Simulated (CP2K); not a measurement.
# C2H5BCl2 (BCl2Et): PM3, part 2 of 2

CP2K 2026.2. Earlier steps stand in the parts before.

**3. The distorted shape**

Input file mol.inp:

```
&GLOBAL
    PROJECT mol
    RUN_TYPE ENERGY
    PRINT_LEVEL MEDIUM
&END GLOBAL

&FORCE_EVAL
    METHOD QS
    &DFT
        CHARGE 0
        MULTIPLICITY 1
        # Quickstep
        &QS
            METHOD PM3
            EPS_DEFAULT 1.0E-10
            &SE
                &COULOMB
                    CUTOFF [angstrom] 50
                    RC_RANGE [angstrom] 0
                &END COULOMB
                &EXCHANGE
                    CUTOFF [angstrom] 50
                    RC_RANGE [angstrom] 0
                &END EXCHANGE
            &END SE
        &END QS
        # cluster boundary conditions
        &POISSON
            PERIODIC NONE
            POISSON_SOLVER ANALYTIC
        &END POISSON
        &SCF
            SCF_GUESS ATOMIC
            EPS_SCF 1.0E-06
            MAX_SCF 150
            ADDED_MOS 8
            &DIAGONALIZATION
                ALGORITHM STANDARD
            &END DIAGONALIZATION
            &MIXING
                METHOD DIRECT_P_MIXING
                ALPHA 0.4
            &END MIXING
        &END SCF
        &PRINT
            &MOMENTS
                PERIODIC F
                REFERENCE COM
                MAX_MOMENT 1
            &END MOMENTS
            &MO ON
                ENERGIES T
                OCCUPATION_NUMBERS T
                NDIGITS 6
                &EACH
                    QS_SCF 0
                &END EACH
                ADD_LAST NUMERIC
            &END MO
            &HIRSHFELD OFF
            &END HIRSHFELD
        &END PRINT
    &END DFT
    # atoms, cell and kinds
    &SUBSYS
        # vacuum box
        &CELL
            ABC [angstrom] 19.5 20.2 18.6
            PERIODIC NONE
        &END CELL
        &COORD
            UNIT bohr
            B      0.9832321     2.1167030     1.2104527
            Cl     4.2086223     2.1671285     1.1566296
            Cl    -0.4294233     4.9048220     0.9956022
            C     -0.3614441    -0.5530208     1.1694154
            C     -0.7720306    -1.6514713    -1.5008205
            H     -2.3181516    -0.2687134     2.0394170
            H      0.4049778    -1.9918299     2.2068392
            H     -1.8178750    -3.0814536    -1.5146287
            H     -1.7480836    -0.2009440    -2.7930511
            H      1.1831878    -1.9622973    -2.4199871
        &END COORD
        &TOPOLOGY
            &CENTER_COORDINATES
            &END CENTER_COORDINATES
        &END TOPOLOGY
    &END SUBSYS
&END FORCE_EVAL
```

The run is started by

```console
OMP_NUM_THREADS=1 cp2k.psmp mol.inp > mol.out
```

Log:

```text
CP2K| version string:                                       CP2K version 2026.2
 CP2K| Input file name                                                   mol.inp

 GLOBAL| Basis set file name                                           BASIS_SET
 GLOBAL| Potential file name                                           POTENTIAL
 GLOBAL| Coordinate file name                                      __STD_INPUT__
 GLOBAL| Method name                                                        CP2K
 GLOBAL| Project name                                                        mol
 GLOBAL| Run type                                                         ENERGY
 GLOBAL| FFT library                                                       FFTW3
 GLOBAL| Diagonalization library                                       ScaLAPACK
 GLOBAL| Global print level                                               MEDIUM
 GLOBAL| Total number of message passing processes                             1
 GLOBAL| Number of threads for this process                                    1
 GLOBAL| CPU model name                          Intel(R) Xeon(R) Platinum 8488C

 CELL| Volume [angstrom^3]:                                          7326.540000
 CELL| Vector a [angstrom]:      19.500     0.000     0.000   |a| =    19.500000
 CELL| Vector b [angstrom]:       0.000    20.200     0.000   |b| =    20.200000
 CELL| Vector c [angstrom]:       0.000     0.000    18.600   |c| =    18.600000
 CELL| Angle (b,c), alpha [degree]:                                    90.000000
 CELL| Angle (a,c), beta  [degree]:                                    90.000000
 CELL| Angle (a,b), gamma [degree]:                                    90.000000
 CELL| Numerically orthorhombic:                                             YES
 CELL| Periodicity                                                          NONE

 GENERATE|  Preliminary Number of Bonds generated:                             0
 GENERATE|  Achieved consistency in connectivity generation.

                                   2008 - 2015

 SEMIEMPIRICAL|                             Coulomb Integral cutoff/taper values
 SEMIEMPIRICAL| Cutoff [a.u.]                                             94.486
 SEMIEMPIRICAL| Taper  [a.u.]                                             94.486
 SEMIEMPIRICAL| Range  [a.u.]                                              0.000

 SEMIEMPIRICAL|                            Exchange Integral cutoff/taper values
 SEMIEMPIRICAL| Cutoff [a.u.]                                             94.486
 SEMIEMPIRICAL| Taper  [a.u.]                                             94.486
 SEMIEMPIRICAL| Range  [a.u.]                                              0.000

 ATOMIC KIND INFORMATION

  1. Atomic kind: B                                     Number of atoms:       1

     Orbital Basis Set                                              Boron_STO-6G

       Number of orbital shell sets:                                           2
       Number of orbital shells:                                               2
       Number of primitive Cartesian functions:                               12
       Number of Cartesian basis functions:                                    4
       Number of spherical basis functions:                                    4
       Norm type:                                                              2

     AE Potential information for                                          Boron
       Gaussian exponent of the core charge distribution:               2.974420
       Electronic configuration (s p d ...):                       2   1   0   0

  2. Atomic kind: Cl                                    Number of atoms:       2

     Orbital Basis Set                                           Chlorine_STO-6G

       Number of orbital shell sets:                                           2
       Number of orbital shells:                                               2
       Number of primitive Cartesian functions:                               12
       Number of Cartesian basis functions:                                    4
       Number of spherical basis functions:                                    4
       Norm type:                                                              2

     AE Potential information for                                       Chlorine
       Gaussian exponent of the core charge distribution:               2.040608
       Electronic configuration (s p d ...):                       2   5   0   0

  3. Atomic kind: C                                     Number of atoms:       2

     Orbital Basis Set                                             Carbon_STO-6G

       Number of orbital shell sets:                                           2
       Number of orbital shells:                                               2
       Number of primitive Cartesian functions:                               12
       Number of Cartesian basis functions:                                    4
       Number of spherical basis functions:                                    4
       Norm type:                                                              2

     AE Potential information for                                         Carbon
       Gaussian exponent of the core charge distribution:               3.373250
       Electronic configuration (s p d ...):                       2   2   0   0

  4. Atomic kind: H                                     Number of atoms:       5

     Orbital Basis Set                                           Hydrogen_STO-6G

       Number of orbital shell sets:                                           1
       Number of orbital shells:                                               1
       Number of primitive Cartesian functions:                                6
       Number of Cartesian basis functions:                                    1
       Number of spherical basis functions:                                    1
       Norm type:                                                              2

     AE Potential information for                                       Hydrogen
       Gaussian exponent of the core charge distribution:              12.500000
       Electronic configuration (s p d ...):                       1   0   0   0

 MOLECULE KIND INFORMATION

 All atoms are their own molecule, skipping detailed information

 TOTAL NUMBERS AND MAXIMUM NUMBERS

  Total number of            - Atomic kinds:                                   4
                             - Atoms:                                         10
                             - Shell sets:                                    15
                             - Shells:                                        15
                             - Primitive Cartesian functions:                 90
                             - Cartesian basis functions:                     25
                             - Spherical basis functions:                     25

  Maximum angular momentum of the orbital basis functions:                     1

 MODULE QUICKSTEP: ATOMIC COORDINATES IN ANGSTROM

   Atom Kind Element         X             Y             Z       Z(eff)     Mass
      1    1 B     5      9.770107     10.737668     10.095649   3.0000  10.8110
      2    2 Cl   17     11.476910     10.764353     10.067167   7.0000  35.4530
      3    2 Cl   17      9.022562     12.213078      9.981955   7.0000  35.4530
      4    3 C     6      9.058535      9.324911     10.073933   4.0000  12.0107
      5    3 C     6      8.841262      8.743637      8.660905   4.0000  12.0107
      6    4 H     1      8.023090      9.475360     10.534318   1.0000   1.0079
      7    4 H     1      9.464108      8.563527     10.622914   1.0000   1.0079
      8    4 H     1      8.287825      7.986922      8.653598   1.0000   1.0079
      9    4 H     1      8.324757      9.511223      7.977086   1.0000   1.0079
     10    4 H     1      9.875919      8.579154      8.174503   1.0000   1.0079

 SCF PARAMETERS         Density guess:                                    ATOMIC
                        --------------------------------------------------------
                        max_scf:                                             150
                        max_scf_history:                                       0
                        max_diis:                                              4
                        --------------------------------------------------------
                        eps_scf:                                        1.00E-06
                        eps_scf_history:                                0.00E+00
                        eps_diis:                                       1.00E-01
                        eps_eigval:                                     1.00E-05
                        --------------------------------------------------------
                        level_shift [a.u.]:                             0.000000
                        added MOs                                         8    0
                        --------------------------------------------------------
                        Mixing method:                           DIRECT_P_MIXING
                        --------------------------------------------------------
                        No outer SCF

 PW_GRID| Information for grid number                                          1
 PW_GRID| Cutoff [a.u.]                                                      1.0
 PW_GRID| spherical cutoff:                                                   NO
 PW_GRID|   Bounds   1             -9       8                Points:          18
 PW_GRID|   Bounds   2             -9       8                Points:          18
 PW_GRID|   Bounds   3             -7       7                Points:          15
 PW_GRID| Volume element (a.u.^3)   10.17         Volume (a.u.^3)     49441.9433
 PW_GRID| Grid span                                                    FULLSPACE

 POISSON| Solver                                                        ANALYTIC
 POISSON| Periodicity                                                       NONE

 Extrapolation method: initial_guess

 Number of electrons:                                                         30
 Number of occupied orbitals:                                                 15
 Number of molecular orbitals:                                                23

 Number of orbital functions:                                                 25
 Number of independent orbital functions:                                     25

 SCF WAVEFUNCTION OPTIMIZATION

  Step     Update method      Time    Convergence         Total energy    Change
  ------------------------------------------------------------------------------
     1 P_Mix/Diag. 0.40E+00    0.0     0.81002685       -30.8620085095 -3.09E+01
     2 P_Mix/Diag. 0.40E+00    0.0     0.48387636       -32.9122886516 -2.05E+00
     3 P_Mix/Diag. 0.40E+00    0.0     0.28860633       -34.4023637645 -1.49E+00
     4 P_Mix/Diag. 0.40E+00    0.0     0.19337413       -35.3954086003 -9.93E-01
     5 P_Mix/Diag. 0.40E+00    0.0     0.13301137       -36.0296315818 -6.34E-01
     6 P_Mix/Diag. 0.40E+00    0.0     0.09226498       -36.4255135136 -3.96E-01
     7 DIIS/Diag.  0.11E-01    0.0     0.17686034       -36.6694612962 -2.44E-01
     8 P_Mix/Diag. 0.40E+00    0.0     0.00253286       -37.0507344651 -3.81E-01
     9 DIIS/Diag.  0.25E-03    0.0     0.00399998       -37.0507405185 -6.05E-06
    10 DIIS/Diag.  0.38E-03    0.0     0.00202649       -37.0507577725 -1.73E-05
    11 DIIS/Diag.  0.53E-03    0.0     0.00149968       -37.0507557895  1.98E-06
    12 DIIS/Diag.  0.67E-03    0.0     0.00054660       -37.0507512611  4.53E-06
    13 DIIS/Diag.  0.61E-03    0.0     0.00372840       -37.0507533005 -2.04E-06
    14 DIIS/Diag.  0.36E-04    0.0     0.00016699       -37.0507605211 -7.22E-06
    15 DIIS/Diag.  0.91E-05    0.0     0.00004329       -37.0507605363 -1.52E-08
    16 DIIS/Diag.  0.15E-05    0.0     0.00000658       -37.0507605370 -7.11E-10
    17 DIIS/Diag.  0.36E-06    0.0     0.00000198       -37.0507605370 -3.10E-11
    18 DIIS/Diag.  0.78E-07    0.0     0.00000020       -37.0507605370 -2.50E-12

  *** SCF run converged in    18 steps ***

  Core-core repulsion energy [eV]:                           1988.75555843080110
  Core Hamiltonian energy [eV]:                             -1504.71095990744811
  Two-electron integral energy [eV]:                        -2984.49413134619954
  Electronic energy [eV]:                                   -2996.95802558054811

  Total energy [eV]:                                        -1008.20246714974701

  Atomic reference energy [eV]:                              1004.84269131669259
  Heat of formation [kcal/mol]:                               -77.47827744119921

 MO| EIGENVALUES AND OCCUPATION NUMBERS
 MO|
 MO|  Index      Eigenvalue [a.u.]        Eigenvalue [eV]             Occupation
 MO|      1              -2.117814             -57.628657               2.000000
 MO|      2              -1.997659             -54.359074               2.000000
 MO|      3              -1.267911             -34.501614               2.000000
 MO|      4              -0.857336             -23.329295               2.000000
 MO|      5              -0.583567             -15.879654               2.000000
 MO|      6              -0.580178             -15.787437               2.000000
 MO|      7              -0.540034             -14.695070               2.000000
 MO|      8              -0.519777             -14.143838               2.000000
 MO|      9              -0.507805             -13.818065               2.000000
 MO|     10              -0.466920             -12.705553               2.000000
 MO|     11              -0.448636             -12.208016               2.000000
 MO|     12              -0.445524             -12.123322               2.000000
 MO|     13              -0.414063             -11.267233               2.000000
 MO|     14              -0.412817             -11.233331               2.000000
 MO|     15              -0.406704             -11.066990               2.000000
 MO|     16              -0.046151              -1.255838               0.000000
 MO|     17               0.017908               0.487296               0.000000
 MO|     18               0.036013               0.979957               0.000000
 MO|     19               0.102105               2.778424               0.000000
 MO|     20               0.121587               3.308560               0.000000
 MO|     21               0.125299               3.409555               0.000000
 MO|     22               0.139292               3.790321               0.000000
 MO|     23               0.146553               3.987917               0.000000
 MO| Sum:                                                              30.000000
 MO| E(Fermi):           -0.406704 a.u.        -11.066990 eV
 MO| Band gap:            0.360553 a.u.          9.811152 eV

 POPULATION ANALYSIS

  # Atom   Element   Kind        Atomic population                    Net charge
       1      B         1                 2.507396                      0.492604
       2      Cl        2                 7.198771                     -0.198771
       3      Cl        2                 7.175654                     -0.175654
       4      C         3                 4.291952                     -0.291952
       5      C         3                 4.072323                     -0.072323
       6      H         4                 0.941318                      0.058682
       7      H         4                 0.925819                      0.074181
       8      H         4                 0.961059                      0.038941
       9      H         4                 0.970435                      0.029565
      10      H         4                 0.955275                      0.044725
 # Total charge                          30.000000                      0.000000

 SE_DIPOLE| Dipole type                                             non-periodic
 SE_DIPOLE| Moment [a.u.]           0.45871544       0.57871761      -0.06087857
 SE_DIPOLE| Moment [Debye]          1.16593823       1.47095330      -0.15473787
 SE_DIPOLE| Derivative [a.u.]       0.00000000       0.00000000       0.00000000

 ENERGY| Total FORCE_EVAL ( QS ) energy [hartree]            -37.050760537003384

 MEMORY| Estimated peak process memory [MiB]                                 187

 -------------------------------------------------------------------------------
 ----                             MULTIGRID INFO                            ----
 -------------------------------------------------------------------------------
 total grid count     :          1806              cutoff [a.u.]            1.00

 -------------------------------------------------------------------------------
 -                                                                             -
 -                                T I M I N G                                  -
 -                                                                             -
 -------------------------------------------------------------------------------
 SUBROUTINE                       CALLS  ASD         SELF TIME        TOTAL TIME
                                MAXIMUM       AVERAGE  MAXIMUM  AVERAGE  MAXIMUM
 CP2K                                 1  1.0    0.005    0.005    0.049    0.049
 qs_energies                          1  2.0    0.000    0.000    0.039    0.039
 scf_env_do_scf                       1  3.0    0.000    0.000    0.037    0.037
 scf_env_do_scf_inner_loop           18  4.0    0.001    0.001    0.037    0.037
 qs_scf_new_mos                      18  5.0    0.000    0.000    0.027    0.027
 calculate_dm_sparse                 18  6.0    0.000    0.000    0.015    0.015
 cp_dbcsr_plus_fm_fm_t               18  7.0    0.000    0.000    0.015    0.015
 dbcsr_multiply_generic              18  8.0    0.001    0.001    0.011    0.011
 qs_ks_update_qs_env                 18  5.0    0.000    0.000    0.007    0.007
 rebuild_ks_matrix                   18  6.0    0.000    0.000    0.007    0.007
 build_se_fock_matrix                18  7.0    0.000    0.000    0.006    0.006
 make_m2s                            36  9.0    0.000    0.000    0.006    0.006
 build_fock_matrix_coulomb           18  8.0    0.001    0.001    0.005    0.005
 dbcsr_complete_redistribute         54  8.3    0.002    0.002    0.005    0.005
 eigensolver_simple                  18  6.0    0.000    0.000    0.005    0.005
 -------------------------------------------------------------------------------

 -------------------------------------------------------------------------------
```

It took 1.1 s on 1 thread of Intel Xeon Platinum 8488C (Sapphire Rapids), shared host; peak memory 0.18 GiB.

**4. What came out**

What follows sums up all 2 parts.

Level: PM3.

```
                              quantity           value
             first shape: total energy    -37.08095 Eh
            first shape: dipole moment          2.07 D
              first shape: HOMO energy       -11.15 eV
              first shape: LUMO energy        -1.25 eV
            first shape: HOMO–LUMO gap         9.90 eV
        first shape: heat of formation  -96.4 kcal/mol
         distorted shape: total energy    -37.05076 Eh
        distorted shape: dipole moment          1.88 D
          distorted shape: HOMO energy       -11.07 eV
          distorted shape: LUMO energy        -1.26 eV
        distorted shape: HOMO–LUMO gap         9.81 eV
    distorted shape: heat of formation  -77.5 kcal/mol
energy change with the atoms displaced        0.822 eV
```

In words: With the atoms displaced the energy rises by 0.82 eV (18.9 kcal/mol). The first shape isn't relaxed at this level, so the change isn't measured from a minimum.
